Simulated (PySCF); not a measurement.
# Ti(NMeEt)2Cl2: NMR shifts, electronic excitations and core binding energies at several levels of theory

How much do the NMR shifts, electronic excitations and core binding energies of Ti(NMeEt)2Cl2 (`CC[N](C)[Ti]([Cl])([Cl])[N](C)CC`) depend on the level of theory, and what does each level cost?

Computed with PySCF 2.14.0, with density-fitted response routines of our own, on a single molecule in the gas phase. Atoms count from 0, in the outputs and in this text.

### 1 Starting geometry

27 atoms, charge 0, multiplicity 1; geometry from: GFN2-xTB. The atoms were then displaced at random by about 0.03 Å, so the start is not that level's minimum.

Bonds of the start (Å): Ti0–N1 1.81, Ti0–N13 1.70, Ti0–Cl25 2.31, Ti0–Cl26 2.18, N1–C2 1.42, N1–C3 1.38, C2–H5 1.14, C2–H6 1.05, C2–H7 1.16, C3–C4 1.65, C3–H8 1.16, C3–H9 1.07, C4–H10 1.13, C4–H11 1.04, C4–H12 1.05, N13–C14 1.44, N13–C15 1.44, C14–H17 1.07, C14–H18 1.10, C14–H19 1.15, C15–C16 1.56, C15–H20 1.07, C15–H21 1.18, C16–H22 1.14, C16–H23 1.12, C16–H24 1.03.

### 2 Relaxing the molecule at PBE0-D3(BJ)/def2-SVP

The job: settings as JSON, then the geometry in Å.

```
{"job": {"xc": "PBE0", "basis": "def2-SVP", "d3": "d3bj", "grid": 1, "maxiter": 40, "shake": 0.03, "kind": "geom"}, "charge": 0, "multiplicity": 1}
Ti    -0.396360    -0.080200    -0.313410
N     -0.337550     0.292220     1.457490
C      0.100760    -0.773720     2.281310
C     -1.281900     1.104910     2.041010
C     -2.782250     0.508690     1.690390
H      0.524490    -0.357640     3.256240
H     -0.598660    -1.511310     2.531030
H      1.029460    -1.262650     1.775680
H     -1.261820     1.159250     3.202200
H     -1.319330     2.117680     1.687840
H     -3.575270     1.105300     2.239580
H     -2.927650     0.563150     0.658240
H     -2.934030    -0.474450     2.033700
N      1.237300    -0.268260    -0.749970
C      2.197340     0.795230    -0.620210
C      1.521440    -1.056290    -1.918060
C      0.755150    -0.551690    -3.174940
H      3.218550     0.480100    -0.533360
H      2.148910     1.508520    -1.461310
H      1.889960     1.390750     0.315670
H      2.549450    -1.121350    -2.201410
H      1.221250    -2.188560    -1.743820
H      0.990060    -1.165370    -4.104150
H     -0.345460    -0.615230    -2.992960
H      1.079100     0.409790    -3.378980
Cl    -1.247260     1.812670    -1.321660
Cl    -1.608310    -1.867170    -0.635720
```

Run with:

```
$ OMP_NUM_THREADS=2 python probes_run.py task.json out
```

One launch serves the whole session: the jobs run in the order shown.

Standard output:

```text
step   0  E = -2116.23007403  max force = 0.104492
step   1  E = -2116.28331171  max force = 0.051246
step   2  E = -2116.29091750  max force = 0.020316
step   3  E = -2116.29323233  max force = 0.009231
step   4  E = -2116.29413471  max force = 0.008112
step   5  E = -2116.29508878  max force = 0.009243
step   6  E = -2116.29592448  max force = 0.008100
step   7  E = -2116.29690999  max force = 0.006306
step   8  E = -2116.29749151  max force = 0.004519
step   9  E = -2116.29786827  max force = 0.004348
step  10  E = -2116.29829864  max force = 0.003646
step  11  E = -2116.29872443  max force = 0.005155
step  12  E = -2116.29908588  max force = 0.004958
step  13  E = -2116.29943952  max force = 0.003805
step  14  E = -2116.29974746  max force = 0.002095
step  15  E = -2116.30008913  max force = 0.003590
step  16  E = -2116.30039047  max force = 0.004263
step  17  E = -2116.30056208  max force = 0.003643
step  18  E = -2116.30069130  max force = 0.002034
step  19  E = -2116.30075083  max force = 0.001980
step  20  E = -2116.30078505  max force = 0.001989
step  21  E = -2116.30086022  max force = 0.001897
step  22  E = -2116.30095430  max force = 0.001479
step  23  E = -2116.30119531  max force = 0.001637
step  24  E = -2116.30151566  max force = 0.002368
step  25  E = -2116.30175302  max force = 0.003112
step  26  E = -2116.30192062  max force = 0.002606
step  27  E = -2116.30209015  max force = 0.001556
step  28  E = -2116.30216553  max force = 0.001310
step  29  E = -2116.30226892  max force = 0.002745
step  30  E = -2116.30238420  max force = 0.003147
step  31  E = -2116.30255011  max force = 0.003163
step  32  E = -2116.30271914  max force = 0.002550
step  33  E = -2116.30284165  max force = 0.003246
step  34  E = -2116.30298857  max force = 0.004994
step  35  E = -2116.30317908  max force = 0.005654
step  36  E = -2116.30359836  max force = 0.005831
step  37  E = -2116.30390980  max force = 0.003450
step  38  E = -2116.30428203  max force = 0.003673
step  39  E = -2116.30440828  max force = 0.007624
step  40  E = -2116.30467211  max force = 0.004087
optimisation not converged
```

It took 14 min on 2 threads of AMD EPYC 9R45, shared host; peak memory 2.1 GiB.

The steps of the relaxation: (not every step is listed)

```csv
step,energy from step 0 (eV),largest force component (eV/Å)
0,0.0000,5.3732
1,-1.4487,2.6352
2,-1.6556,1.0447
3,-1.7186,0.4747
4,-1.7432,0.4171
5,-1.7691,0.4753
6,-1.7919,0.4165
7,-1.8187,0.3243
8,-1.8345,0.2324
10,-1.8565,0.1875
12,-1.8779,0.2550
14,-1.8959,0.1077
16,-1.9134,0.2192
18,-1.9216,0.1046
20,-1.9241,0.1023
22,-1.9288,0.0761
24,-1.9440,0.1218
26,-1.9550,0.1340
28,-1.9617,0.0674
30,-1.9677,0.1618
32,-1.9768,0.1311
34,-1.9841,0.2568
35,-1.9893,0.2907
36,-2.0007,0.2998
37,-2.0092,0.1774
38,-2.0193,0.1889
39,-2.0227,0.3920
40,-2.0299,0.2102
```

Close pairs (by a distance rule), those that changed most:

```csv
bond,before (Å),after (Å),change (Å)
Ti0–C14,2.755,3.016,+0.261
Ti0–C3,2.781,2.973,+0.192
Ti0–N13,1.701,1.839,+0.138
C3–C4,1.652,1.522,-0.130
Ti0–Cl25,2.307,2.225,-0.083
N1–C3,1.376,1.455,+0.079
C15–H21,1.184,1.107,-0.077
C16–H24,1.035,1.101,+0.066
```

The end geometry stands in the next job.

The optimisation stopped before it met its thresholds, so this geometry is not quite a stationary point, and what follows inherits that.

```csv
at the end point,value
point group (found at 0.08 Å tolerance),C1
"rotational constants (GHz, main isotopes)","0.835, 0.477, 0.456"
dipole moment (D),4.12
```

### 3 NMR shieldings: PBE0/pcSseg-2+pcSseg-1

The job: settings as JSON, then the geometry in Å.

```
{"job": {"kind": "nmr", "xc": "PBE0", "basis": {"default": "pcSseg-1", "Ti": "pcSseg-2"}}, "charge": 0, "multiplicity": 1}
Ti    -0.680799    -0.135375    -0.410897
N     -0.603046     0.152680     1.401391
C     -0.017918    -0.962210     2.108689
C     -1.280899     1.168794     2.192090
C     -2.625848     0.707086     2.733713
H      0.808004    -0.630837     2.765518
H     -0.758338    -1.505498     2.722572
H      0.396636    -1.696967     1.395694
H     -0.616459     1.478977     3.020486
H     -1.422554     2.052047     1.550726
H     -3.105388     1.513950     3.308590
H     -3.294834     0.421908     1.908476
H     -2.525223    -0.158633     3.406057
N      0.985127    -0.372978    -1.153701
C      2.315409    -0.400426    -0.628071
C      0.846995    -0.621187    -2.578972
C      1.349171     0.516883    -3.454043
H      2.824106    -1.352572    -0.870238
H      2.936905     0.419383    -1.031667
H      2.290946    -0.282555     0.464423
H      1.351872    -1.572600    -2.838342
H     -0.221781    -0.806534    -2.800249
H      1.221576     0.267535    -4.518340
H      0.784071     1.436530    -3.242994
H      2.418951     0.715953    -3.288862
Cl    -1.668098     1.604037    -1.384639
Cl    -1.861214    -2.003022    -0.756988
```

Level: GIAO PBE0/pcSseg-1 Ti:pcSseg-2 NMR shielding, non-relativistic, gas phase.

Standard output:

```text
coarse grid: 100960 points
cycle   1  E = -2116.7166218623  dE =  7.931e-01  |g| = 8.033e-01  |ddm| = 4.564e+00
cycle   2  E = -2114.3125474307  dE =  2.404e+00  |g| = 4.240e+00  |ddm| = 1.927e+00
cycle   3  E = -2116.8227051365  dE = -2.510e+00  |g| = 3.850e-01  |ddm| = 1.554e+00
cycle   4  E = -2116.8510751732  dE = -2.837e-02  |g| = 1.874e-01  |ddm| = 4.861e-01
cycle   5  E = -2116.8576973263  dE = -6.622e-03  |g| = 5.175e-02  |ddm| = 1.490e-01
cycle   6  E = -2116.8583035646  dE = -6.062e-04  |g| = 9.941e-03  |ddm| = 5.001e-02
cycle   7  E = -2116.8583204012  dE = -1.684e-05  |g| = 4.252e-03  |ddm| = 8.540e-03
cycle   8  E = -2116.8583237258  dE = -3.325e-06  |g| = 1.886e-03  |ddm| = 4.144e-03
final grid: 211936 points
cycle   9  E = -2116.8582795594  dE =  2.428e-06  |g| = 4.027e-03  |ddm| = 5.551e-03
cycle  10  E = -2116.8582655295  dE =  1.403e-05  |g| = 8.963e-03  |ddm| = 8.796e-03
cycle  11  E = -2116.8582829738  dE = -1.744e-05  |g| = 8.742e-04  |ddm| = 6.101e-03
cycle  12  E = -2116.8582831284  dE = -1.546e-07  |g| = 9.768e-05  |ddm| = 4.984e-04
cycle  13  E = -2116.8582831301  dE = -1.737e-09  |g| = 2.728e-05  |ddm| = 8.190e-05
cycle  14  E = -2116.8582831303  dE = -1.683e-10  |g| = 1.949e-05  |ddm| = 4.114e-05
converged SCF energy = -2116.8582831303

GIAO shielding tensors (ppm)
atom      isotropic    diamagn.    paramagn.     s11        s22        s33       span
  0 Ti    -737.394    1614.647   -2352.041   -889.732   -747.560   -574.891    314.841
  1 N      -65.243     334.697    -399.940   -517.188    103.504    217.957    735.145
  2 C      151.472     250.648     -99.177    128.050    161.810    164.555     36.505
  3 C      127.239     243.703    -116.465    105.831    117.533    158.352     52.521
  4 C      169.327     246.318     -76.991    149.566    174.153    184.263     34.696
  5 H       28.667      31.562      -2.895     25.701     26.595     33.704      8.003
  6 H       28.252      31.244      -2.993     24.157     28.229     32.369      8.213
  7 H       27.209      33.627      -6.418     21.805     27.980     31.844     10.039
  8 H       28.661      30.444      -1.782     24.761     28.363     32.860      8.099
  9 H       26.216      32.078      -5.861     23.276     24.352     31.020      7.744
 10 H       30.284      25.507       4.778     26.658     27.437     36.758     10.101
 11 H       30.071      29.605       0.466     27.009     27.535     35.669      8.660
 12 H       29.794      28.546       1.248     25.458     29.590     34.333      8.875
 13 N      -58.220     333.750    -391.970   -502.731    136.184    191.887    694.618
 14 C      140.783     248.735    -107.952    115.040    132.483    174.825     59.785
 15 C      136.104     246.887    -110.783    112.914    143.748    151.651     38.737
 16 C      172.855     245.722     -72.867    157.067    175.854    185.643     28.576
 17 H       28.916      30.448      -1.532     26.245     26.631     33.870      7.625
 18 H       28.197      31.463      -3.266     24.172     28.017     32.402      8.230
 19 H       26.992      33.745      -6.753     24.537     25.779     30.659      6.122
 20 H       28.520      30.190      -1.670     24.687     27.715     33.159      8.472
 21 H       26.524      31.647      -5.123     19.843     26.071     33.659     13.815
 22 H       30.359      25.742       4.617     26.641     27.648     36.790     10.149
 23 H       29.780      29.891      -0.110     25.343     27.983     36.015     10.673
 24 H       30.101      28.583       1.518     25.472     29.588     35.244      9.772
 25 Cl     393.208    1153.770    -760.562    -85.649    309.786    955.486   1041.136
 26 Cl     474.095    1153.143    -679.048     84.678    429.720    907.888    823.210
```

It took 69 s on 2 threads of AMD EPYC 9R45, shared host; peak memory 2.6 GiB.

Shifts follow as δ = σ(reference) − σ, with reference shieldings (ppm) from runs at the same level and on the same kind of geometry: 1H TMS 31.27, 13C TMS 184.4, 15N NH3 265.7, 49Ti TiCl4 -940, 35Cl HCl 943. The references are single molecules in the gas phase, so shifts against H2O, NH3, PH3, H3PO4 or CFCl3 are not on the usual liquid scales and can be off by tens of ppm. Atoms listed in one row are averaged.

| atoms | environment | σ (ppm) | δ (ppm) |
| --- | --- | --- | --- |
| C3, C15 | carbon bonded to C, N, 2 H | 131.7 | 52.7 |
| C2, C14 |  | 146.1 | 38.3 |
| C4, C16 | carbon bonded to C, 3 H | 171.1 | 13.3 |
| H8, H9, H20, H21 | hydrogen on a carbon bonded to C, N | 27.48 | 3.79 |
| H5, H6, H7, H17, H18, H19 |  | 28.04 | 3.23 |
| H10, H11, H12, H22, H23, H24 | hydrogen on a carbon bonded to C | 30.06 | 1.20 |
| Ti0 |  | -737 | -203 |
| N1, N13 | nitrogen bonded to 2 C, Ti | -61.7 | 327.4 |
| Cl25, Cl26 | chlorine bonded to Ti | 434 | 510 |

Charges from the same density, by scheme (e):

```
     atoms  Mulliken    IAO  Hirshfeld  ESP fit
       Ti0      1.15   1.20       0.46     0.41
   N1, N13     -0.76  -0.40      -0.18    -0.21
   C2, C14     -0.09  -0.30      -0.06    -0.34
   C3, C15     -0.08  -0.14      -0.01     0.18
   C4, C16     -0.28  -0.42      -0.11    -0.28
Cl25, Cl26     -0.40  -0.46      -0.21    -0.27
```

Mayer bond orders: Ti0–N1 1.08, Ti0–N13 1.07, Ti0–Cl25 0.98, Ti0–Cl26 0.96, N1–C2 0.96, N1–C3 0.94, C3–C4 1.05, N13–C14 0.98, N13–C15 0.94, C15–C16 1.05.

With diffuse functions Mulliken charges and Mayer bond orders lose their meaning; the other schemes are steadier.

The fields below are evaluated on a grid from the run's orbitals.

Frontier orbitals at PBE0/pcSseg-2+pcSseg-1, with the share of their density that lies nearest to each atom:

| orbital | energy (eV) | lies on |
| --- | --- | --- |
| HOMO | -6.98 | N13 51 %; Ti0 9 %; Cl25, Cl26 about 7 % each |
| LUMO | -1.91 | Ti0 77 %; Cl25 7 % |

ELF in a plane through or near 7 of the atoms.

Values, 10 rows by 14 columns:
```
0.00 0.00 0.00 0.00 0.00 0.00 0.00 0.00 0.00 0.00 0.00 0.00 0.00 0.00
0.00 0.00 0.00 0.00 0.00 0.00 0.00 0.00 0.00 0.00 0.00 0.00 0.00 0.00
0.00 0.00 0.00 0.00 0.87 0.51 0.24 0.00 0.86 0.89 0.01 0.00 0.00 0.00
0.00 0.00 0.00 0.01 0.81 0.61 0.83 0.01 0.86 0.85 0.03 0.00 0.00 0.00
0.00 0.00 0.01 0.02 0.03 0.88 0.36 0.10 0.79 0.23 0.01 0.21 0.01 0.00
0.00 0.00 0.11 0.54 0.76 0.73 0.47 0.54 0.73 0.60 0.72 0.61 0.05 0.00
0.00 0.01 0.99 0.85 0.61 0.03 0.12 0.21 0.05 0.12 0.53 0.95 0.63 0.00
0.00 0.00 0.73 0.26 0.21 0.19 0.79 0.38 0.45 0.01 0.28 0.17 0.03 0.00
0.00 0.00 0.00 0.00 0.00 0.23 0.78 0.83 0.33 0.00 0.00 0.00 0.00 0.00
0.00 0.00 0.00 0.00 0.00 0.00 0.09 0.12 0.00 0.00 0.00 0.00 0.00 0.00
```
The map spans 14.3 Å across and 10.5 Å up, centred on the molecule. Atoms in the plane (x, y in Å): N1 (1.5, 0.2), C4 (3.7, -0.9), H5 (1.9, 2.3), N13 (-1.5, 0.3), C16 (-3.6, -1.0), H17 (-2.3, 2.3), H22 (-4.5, -1.5).

log10 of the density (e/Å³) in the same plane.

Values, 10 rows by 14 columns:
```
-4.0 -4.0 -4.0 -4.0 -4.0 -4.0 -4.0 -4.0 -4.0 -4.0 -4.0 -4.0 -4.0 -4.0
-4.0 -4.0 -4.0 -4.0 -3.2 -3.0 -3.3 -3.7 -3.1 -3.1 -4.0 -4.0 -4.0 -4.0
-4.0 -4.0 -4.0 -2.9 -1.5 -1.2 -1.7 -2.3 -1.2 -1.3 -2.6 -4.0 -4.0 -4.0
-4.0 -4.0 -3.8 -2.4 -0.7  0.2 -0.5 -1.5 -0.1 -0.3 -1.9 -3.2 -4.0 -4.0
-4.0 -4.0 -2.6 -1.8 -1.2  0.3 -0.4 -1.1  0.2 -0.5 -1.5 -1.8 -2.8 -4.0
-4.0 -3.1 -1.4 -0.3 -0.1  0.0 -0.2  0.2  0.4 -0.1  0.0 -0.4 -1.9 -3.5
-4.0 -2.7 -0.6  0.2 -0.1 -1.3 -0.7 -0.2 -1.2 -0.9  0.1  0.0 -1.5 -3.4
-4.0 -3.3 -1.7 -1.3 -1.5 -1.4  0.1  0.4 -1.2 -2.1 -1.4 -1.6 -2.5 -4.0
-4.0 -4.0 -3.7 -3.3 -3.2 -1.9 -0.6 -0.5 -1.7 -3.2 -3.4 -3.6 -4.0 -4.0
-4.0 -4.0 -4.0 -4.0 -4.0 -3.1 -2.2 -2.1 -3.0 -4.0 -4.0 -4.0 -4.0 -4.0
```
The map spans 14.3 Å across and 10.5 Å up, centred on the molecule. Atoms in the plane (x, y in Å): N1 (1.5, 0.2), C4 (3.7, -0.9), H5 (1.9, 2.3), N13 (-1.5, 0.3), C16 (-3.6, -1.0), H17 (-2.3, 2.3), H22 (-4.5, -1.5).

On the surface of density 0.002 e/bohr³ the electrostatic potential runs from -1.03 V near Cl26 to 0.99 V near H19.

(Continued in part 2 of 3.)
